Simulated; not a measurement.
# Al: the cost of one run

Program: an electronic-structure code. Level of theory: DFT PBE, scalar-relativistic, plane waves, PAW. These are calculated values, not measurements.

## Step 1: Starting point

It takes space group R-3m (No. 166, trigonal). The conventional cell has a = 3.049 Å, b = 3.049 Å, c = 5.906 Å, α = 90.00°, β = 90.00°, γ = 120.00°. Al (site symmetry -3m) has 6 Al at 2.64 Å as nearest neighbours.

As a file:

```xyz
1
Lattice="1.5245 0.8801 1.9686 -1.5245 0.8801 1.9686 0.0000 -1.7603 1.9686" Properties=species:S:1:pos:R:3 pbc="T T T"
Al    0.0000    0.0000    0.0000
```

This is candidate A: alpha-mercury type (R-3m, No. 166).

(A quick probe on a coarse mesh, which set the mesh and smearing, is not shown.)

## Step 3: Rough relaxation on the coarse mesh (candidate A)

Input file input.yaml:

```yaml
crystal:
  lattice:
    - [1.5244540634, 0.8801439639, 1.9685719546]
    - [-1.5244540634, 0.8801439639, 1.9685719546]
    - [0.0, -1.7602879277, 1.9685719546]
  atoms:
    - { symbol: Al, position: [0.0, 0.0, 0.0] }
basis:
  ecutwfc: 420
kpoints:
  mp_grid: { grid: [9, 9, 9] }
hamiltonian:
  xc: pbe
scf:
  occupations: { method: gaussian, width: 0.1 }
  lower_state_search: "off"
output:
  forces: true
  stress: true
  eigenvalues: true
relax:
  adjacent_minimum: "off"
  f_tol: 0.04
  max_steps: 70
  cell: { stress_tol: 0.4 }
```

What time and memory should one allow on 1 thread of an x86-64 CPU, shared host?

About 5.3 s, with a peak of 0.4 GiB.
